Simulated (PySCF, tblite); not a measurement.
# C₄H₆BrFSi₂: geometry, infrared bands and NMR shifts

What infrared bands and NMR shifts should C₄H₆BrFSi₂ (`C#C[C@@H]1C[Si@](F)(Br)[SiH2]1`) show?

The runs use tblite 0.8.0 and PySCF 2.14.0, with density-fitted response routines of our own; the level of theory stands in each step. All values are computed, except where a source is named. Atoms count from 0, in the outputs and in this text.

### 1 The molecule as given

14 atoms, charge 0, multiplicity 1; geometry from: force field or distance geometry start.

Bonds of the start (Å): C0–C1 1.21, C1–C2 1.44, C2–C3 1.58, C3–Si4 1.90, Si4–F5 1.59, Si4–Br6 2.19, Si4–Si7 2.23, Si7–C2 1.97, C0–H8 1.06, C2–H9 1.10, C3–H10 1.09, C3–H11 1.11, Si7–H12 1.48, Si7–H13 1.48.

### 2 Relaxing the molecule with GFN2-xTB

What the job is given:

```
{"job": {"kind": "relax", "xc": "GFN2-xTB", "basis": "xTB"}, "charge": 0, "multiplicity": 1}
C      3.047100    -0.020200    -0.377800
C      1.909200    -0.030900     0.034600
C      0.571500    -0.077700     0.565700
C     -0.372300    -1.140700    -0.121800
Si    -1.989600    -0.172100     0.140200
F     -2.609400    -0.437800     1.576300
Br    -3.417800    -0.463100    -1.491900
Si    -0.491500     1.464300    -0.033700
H      4.042100    -0.006900    -0.748400
H      0.538900    -0.117000     1.665000
H     -0.164200    -1.346900    -1.174900
H     -0.380200    -2.119400     0.402100
H     -0.162400     1.899000    -1.413000
H     -0.522200     2.568800     0.955400
```

On the command line:

```
$ OMP_NUM_THREADS=1 python probes_run.py task.json out
```

One launch serves the whole session: the jobs run in the order shown.

What it wrote:

```text
step      E/eV     max force
  0    -649.73085    1.788
  1    -649.83787    2.211
  2    -649.85398    3.301
  3    -649.95452    0.647
  4    -649.98897    0.564
  5    -650.02119    0.636
  6    -650.03660    0.376
  7    -650.05503    0.369
  8    -650.07254    0.455
  9    -650.08874    0.413
 10    -650.10006    0.235
 11    -650.10897    0.279
 12    -650.11641    0.332
 13    -650.12249    0.255
 14    -650.12719    0.154
 15    -650.13104    0.155
 16    -650.13417    0.174
 17    -650.13618    0.130
 18    -650.13728    0.088
 19    -650.13813    0.095
 20    -650.13917    0.115
 21    -650.14055    0.131
 22    -650.14213    0.118
 23    -650.14368    0.099
 24    -650.14523    0.113
 25    -650.14702    0.136
 26    -650.14913    0.138
 27    -650.15107    0.124
 28    -650.15244    0.078
 29    -650.15348    0.089
 30    -650.15464    0.090
 31    -650.15610    0.120
 32    -650.15769    0.121
 33    -650.15908    0.098
 34    -650.16009    0.062
 35    -650.16085    0.066
 36    -650.16164    0.080
 37    -650.16265    0.106
 38    -650.16386    0.103
 39    -650.16498    0.086
 40    -650.16573    0.067
 41    -650.16624    0.066
 42    -650.16678    0.058
 43    -650.16747    0.078
 44    -650.16820    0.085
 45    -650.16878    0.067
 46    -650.16925    0.052
 47    -650.16980    0.066
 48    -650.17046    0.071
 49    -650.17105    0.065
 50    -650.17142    0.045
 51    -650.17168    0.038
 52    -650.17204    0.067
 53    -650.17262    0.088
 54    -650.17331    0.074
 55    -650.17382    0.049
 56    -650.17413    0.045
 57    -650.17450    0.062
 58    -650.17515    0.098
 59    -650.17608    0.108
 60    -650.17697    0.079
 61    -650.17759    0.066
 62    -650.17809    0.060
 63    -650.17871    0.085
 64    -650.17964    0.080
 65    -650.18069    0.065
 66    -650.18111    0.039
 67    -650.18130    0.040
 68    -650.18157    0.048
 69    -650.18203    0.056
 70    -650.18260    0.061
 71    -650.18298    0.040
 72    -650.18317    0.046
 73    -650.18329    0.032
 74    -650.18346    0.041
 75    -650.18372    0.052
 76    -650.18407    0.043
 77    -650.18436    0.060
 78    -650.18458    0.035
 79    -650.18477    0.035
 80    -650.18495    0.035
 81    -650.18510    0.032
 82    -650.18521    0.038
 83    -650.18530    0.043
 84    -650.18542    0.033
 85    -650.18560    0.031
 86    -650.18569    0.020
 87    -650.18574    0.012
 88    -650.18576    0.012
 89    -650.18579    0.011
 90    -650.18582    0.013
 91    -650.18586    0.019
 92    -650.18590    0.020
 93    -650.18593    0.012
 94    -650.18594    0.008
```

Step by step: (not every step is listed)

```csv
step,energy from step 0 (eV),largest force (eV/Å)
0,0.0000,1.7876
1,-0.1070,2.2110
2,-0.1231,3.3012
3,-0.2237,0.6471
4,-0.2581,0.5639
5,-0.2903,0.6359
6,-0.3057,0.3757
7,-0.3242,0.3689
8,-0.3417,0.4548
16,-0.4033,0.1744
24,-0.4144,0.1127
32,-0.4268,0.1210
40,-0.4349,0.0674
48,-0.4396,0.0714
56,-0.4433,0.0447
64,-0.4488,0.0799
72,-0.4523,0.0462
80,-0.4541,0.0352
88,-0.4549,0.0116
89,-0.4549,0.0114
90,-0.4550,0.0134
91,-0.4550,0.0192
92,-0.4550,0.0195
93,-0.4551,0.0121
94,-0.4551,0.0082
```

Distances of close pairs at the start and the end, largest changes first:

```csv
bond,before (Å),after (Å),change (Å)
Si4–Si7,2.225,2.315,+0.090
Si4–Br6,2.188,2.227,+0.039
Si4–F5,1.587,1.618,+0.031
Si7–H12,1.483,1.462,-0.021
C3–H11,1.110,1.089,-0.021
C2–C3,1.579,1.559,-0.020
Si7–H13,1.483,1.464,-0.019
C0–H8,1.062,1.049,-0.013
```

The final coordinates are the input of the step that follows.

### 3 Infrared spectrum with GFN2-xTB

What the job is given:

```
{"job": {"kind": "ir", "xc": "GFN2-xTB", "basis": "xTB"}, "charge": 0, "multiplicity": 1}
C      2.880195    -0.130114    -0.756130
C      1.861740    -0.055962    -0.129684
C      0.609482     0.019905     0.572016
C     -0.352837    -1.147860     0.194948
Si    -1.962293    -0.155364    -0.095150
F     -3.051107    -0.446329     1.065464
Br    -3.098015    -0.749820    -1.916166
Si    -0.469881     1.595727     0.162574
H      3.784198    -0.198453    -1.282997
H      0.824606    -0.012062     1.645302
H      0.003908    -1.648238    -0.706132
H     -0.396270    -1.905822     0.975996
H     -0.039536     2.308214    -1.039041
H     -0.594867     2.525702     1.286835
```

What it wrote:

```text
mode    cm-1     km/mol
  1      22.2      1.14
  2      69.0      1.31
  3     115.2      9.08
  4     121.9      2.17
  5     160.7     23.02
  6     174.7     32.97
  7     205.4      9.35
  8     272.2      3.33
  9     342.6      7.21
 10     377.9     11.06
 11     394.9      6.04
 12     440.0      1.53
 13     494.4     42.36
 14     510.7    147.44
 15     596.1     28.76
 16     612.2    344.15
 17     657.4      9.39
 18     673.9     44.73
 19     712.2     17.18
 20     736.6     26.57
 21     761.3    311.95
 22     817.6    194.43
 23     950.6     30.69
 24    1045.1     12.05
 25    1081.8     22.31
 26    1139.7      8.77
 27    1214.2      6.96
 28    1257.6      1.31
 29    1472.7      7.80
 30    2241.9    357.39
 31    2269.6    242.20
 32    2279.9     40.29
 33    2917.5     20.00
 34    2984.7     27.43
 35    3001.4     14.68
 36    3399.4      3.53
```

Hardware: 1 thread of AMD EPYC 7R43, shared host.

The strongest bands and the atoms that carry them (share of the mass-weighted mode):

```csv
cm⁻¹,km/mol,atoms
494,42.4,"H13 20 %, H12 15 %, Si7 13 %, C1 13 %"
511,147.4,Si4 61 %
612,344.1,"H12 32 %, H13 31 %, Si7 18 %, H8 10 %"
674,44.7,"H8 37 %, C2 23 %"
761,311.9,"H12 42 %, H13 42 %"
818,194.4,"Si4 45 %, F5 37 %"
2242,357.4,H13 97 %
2270,242.2,H12 95 %
```

### 4 NMR shieldings: PBE0/pcSseg-1

Settings changed since step 3:

```diff
@@ -1,2 +1,2 @@
-{"job": {"kind": "ir", "xc": "GFN2-xTB", "basis": "xTB"}, "charge": 0, "multiplicity": 1}
+{"job": {"kind": "nmr", "xc": "PBE0", "basis": "pcSseg-1"}, "charge": 0, "multiplicity": 1}
 C      2.880195    -0.130114    -0.756130
```

Method: GIAO PBE0/pcSseg-1 NMR shielding, non-relativistic, gas phase.

What it wrote:

```text
coarse grid: 61008 points
cycle   1  E = -3407.8000855792  dE = -2.437e-01  |g| = 9.362e-01  |ddm| = 3.866e+00
cycle   2  E = -3407.7320396516  dE =  6.805e-02  |g| = 1.002e+00  |ddm| = 1.469e+00
cycle   3  E = -3407.8875429530  dE = -1.555e-01  |g| = 2.549e-01  |ddm| = 9.859e-01
cycle   4  E = -3407.8962132073  dE = -8.670e-03  |g| = 5.919e-02  |ddm| = 2.031e-01
cycle   5  E = -3407.8968248292  dE = -6.116e-04  |g| = 2.523e-02  |ddm| = 7.853e-02
cycle   6  E = -3407.8969631960  dE = -1.384e-04  |g| = 9.696e-03  |ddm| = 2.654e-02
cycle   7  E = -3407.8969864801  dE = -2.328e-05  |g| = 1.762e-03  |ddm| = 8.451e-03
cycle   8  E = -3407.8969870885  dE = -6.084e-07  |g| = 5.382e-04  |ddm| = 1.915e-03
final grid: 125600 points
cycle   9  E = -3407.8969187799  dE = -4.182e-08  |g| = 6.366e-04  |ddm| = 3.807e-03
cycle  10  E = -3407.8969187055  dE =  7.443e-08  |g| = 8.483e-04  |ddm| = 1.482e-03
cycle  11  E = -3407.8969188742  dE = -1.688e-07  |g| = 1.508e-04  |ddm| = 8.106e-04
cycle  12  E = -3407.8969188797  dE = -5.471e-09  |g| = 2.309e-05  |ddm| = 1.229e-04
cycle  13  E = -3407.8969188798  dE = -1.419e-10  |g| = 6.767e-06  |ddm| = 3.414e-05
converged SCF energy = -3407.8969188798

GIAO shielding tensors (ppm)
atom      isotropic    diamagn.    paramagn.     s11        s22        s33       span
  0 C      111.191     258.094    -146.904     42.615     51.675    239.282    196.667
  1 C       95.369     257.773    -162.404    -13.085      0.600    298.592    311.676
  2 C      177.839     254.911     -77.072    167.126    178.111    188.280     21.154
  3 C      140.037     255.480    -115.443    100.887    149.462    169.763     68.876
  4 Si     293.541     874.609    -581.068    231.787    296.982    351.854    120.066
  5 F      314.723     465.848    -151.126    270.807    301.097    372.264    101.457
  6 Br    2379.372    3124.545    -745.173   1985.857   2349.309   2802.952    817.095
  7 Si     353.295     879.876    -526.581    245.611    348.605    465.669    220.058
  8 H       30.015      34.272      -4.256     24.938     25.168     39.939     15.001
  9 H       29.134      29.836      -0.702     24.599     27.764     35.039     10.441
 10 H       29.384      31.436      -2.052     24.893     31.025     32.234      7.342
 11 H       28.702      30.498      -1.796     24.217     28.219     33.669      9.452
 12 H       26.742      28.527      -1.785     23.789     25.608     30.829      7.041
 13 H       26.425      28.368      -1.943     22.954     24.676     31.646      8.692
```

Wall time 42 s (1 thread of AMD EPYC 7R43, shared host); peak memory 0.96 GiB.

Shifts follow as δ = σ(reference) − σ, with reference shieldings (ppm) from runs at the same level and on the same kind of geometry: ¹H TMS 31.72, ¹³C TMS 186.9, ²⁹Si TMS 349.2, ¹⁹F CFCl3 170.9, ⁷⁹Br HBr 2622. The references are single molecules in the gas phase, so shifts against H2O, NH3, PH3, H3PO4 or CFCl3 are not on the usual liquid scales and can be off by tens of ppm.

```csv
atoms,environment,σ (ppm),δ (ppm),δ scaled to CDCl3
C1,alkyne carbon,95.4,91.6,87.4
C0,terminal alkyne carbon,111.2,75.7,72.0
C3,sp3 CH2 bonded to Si,140.0,46.9,43.8
C2,propargylic sp3 CH bonded to Si,177.8,9.1,7.0
H13,"hydrogen on a silicon bonded to C, Si, in a 4-membered ring",26.43,5.29,–
H12,"hydrogen on a silicon bonded to C, Si, in a 4-membered ring",26.74,4.98,–
H11,hydrogen on an sp3 CH2 bonded to Si,28.70,3.02,2.95
H9,hydrogen on a propargylic sp3 CH bonded to Si,29.13,2.58,2.54
H10,hydrogen on an sp3 CH2 bonded to Si,29.38,2.33,2.30
H8,hydrogen on a terminal alkyne carbon,30.02,1.70,1.71
Si4,"silicon bonded to C, Br, F, Si, in a 4-membered ring",293.5,55.6,–
Si7,"silicon bonded to C, Si, 2 H, in a 4-membered ring",353.3,-4.1,–
F5,fluorine bonded to Si,314.7,-143.8,–
Br6,bromine bonded to Si,2379,243,–
```

The scaled column applies a straight-line fit of computed shieldings to shifts measured in CDCl3, with any fitted terms for Cl, Br or S neighbours, and one for carbons that bear F (root-mean-square error 0.16 ppm for H, 1.9 ppm for C).

The run also stored atomic charges by several schemes (e):

```csv
atoms,Mulliken,IAO,Hirshfeld,ESP fit
C0,-0.38,-0.27,-0.13,-0.37
C1,0.31,-0.03,-0.05,-0.14
C2,-0.56,-0.37,-0.09,0.04
C3,-0.47,-0.56,-0.16,-0.23
Si4,1.00,0.99,0.35,0.17
F5,-0.40,-0.52,-0.20,-0.20
Br6,-0.36,-0.24,-0.11,-0.10
Si7,0.36,0.44,0.28,0.34
```

Mayer bond orders: C0–C1 2.50, C1–C2 1.04, C2–C3 0.98, C3–Si4 0.87, Si4–F5 0.95, Si4–Br6 0.91, Si4–Si7 0.89, Si7–C2 0.82.

Ring of atoms C2, C3, Si4, Si7: NICS(0) 0.0, NICS(1) -1.2, NICS(1)zz 4.0 ppm (means of both faces).

Orbitals, density, ELF and potential are computed afterwards from the orbital file.

Frontier orbitals at PBE0/pcSseg-1, with the share of their density that lies nearest to each atom:

```csv
orbital,energy (eV),lies on
HOMO,-7.48,C0 36 %; C1 23 %; C2 10 %
LUMO,-1.18,Si4 31 %; Si7 16 %; Br6 12 %
```

ELF in a plane through or near 5 of the atoms.

Ten even steps from ' ' (0.00) to '@' (0.99):
```
                                                        
                                                        
                                                        
                          ..--==--                      
                        ..--**##++..                    
                        ::==++**++--..                  
                        ::  ++++--++==..                
            ::----::    ==..####**@@%%::                
          ..==**##**==::##%%----@@@@**::..              
        ::++****%%**--##++**--::--==**..==::..          
      ..##%%%%..::==::##====--==::##%%..==::..          
      ::##@@%%==**%%**==..==++##@@--  ::..              
        ::==++++****==  ++@@@@##**++::                  
            ..::==::    @@@@@@##..                      
                        **@@%%==                        
                          ..                            
                                                        
                                                        
                                                        
                                                        
```
The map spans 13.0 Å across and 10.7 Å up, centred on the molecule. Atoms in the plane (x, y in Å): C0 (-2.9, -0.4), C1 (-1.9, -0.1), Si4 (1.9, -0.1), Si7 (0.4, 1.6), H10 (0.0, -1.7).

On the surface of density 0.002 e/bohr³ the electrostatic potential runs from -0.93 V near F5 to 1.53 V near H9.

### 5 What came out

| quantity | value |
| --- | --- |
| strongest single infrared mode (GFN2-xTB) | 2242 cm⁻¹, 357 km/mol |
| zero-point energy (GFN2-xTB) | 52.2 kcal/mol |
| ¹³C shifts against TMS (PBE0/pcSseg-1) | 91.6, 75.7, 46.9, 9.1 ppm |
| ¹H shifts against TMS (PBE0/pcSseg-1) | 5.29, 4.98, 3.02, 2.58, 2.33, 1.70 ppm |
| ²⁹Si shifts against TMS (PBE0/pcSseg-1) | 55.6, -4.1 ppm |
| ¹⁹F shifts against CFCl3 (PBE0/pcSseg-1) | -143.8 ppm |
| ⁷⁹Br shifts against HBr (PBE0/pcSseg-1) | 243 ppm |
| surface potential, least and greatest | -0.93 V and 1.53 V |

**Reading.** The optimisation took 94 steps and gained 0.455 eV; among the close pairs (by a distance rule), Si4–Si7 changed most, from 2.225 to 2.315 Å. No mode is imaginary among the 36: a minimum at this level. The strongest single mode, at 2242 cm⁻¹, moves mainly H13. GFN2-xTB is a fitted tight-binding method: band positions and strengths are rough. Its intensities can rank the bands wrongly. At PBE0/pcSseg-1: The largest span, 817 ppm, is at Br6, where the paramagnetic term is -745 ppm. At PBE0/pcSseg-1, counted by nearest atom on the grid, the HOMO lies on C0 36 %; C1 23 %, the LUMO on Si4 31 %; Si7 16 %. Spin-orbit coupling is left out, which matters for shieldings and couplings at and beside the heavy atoms.
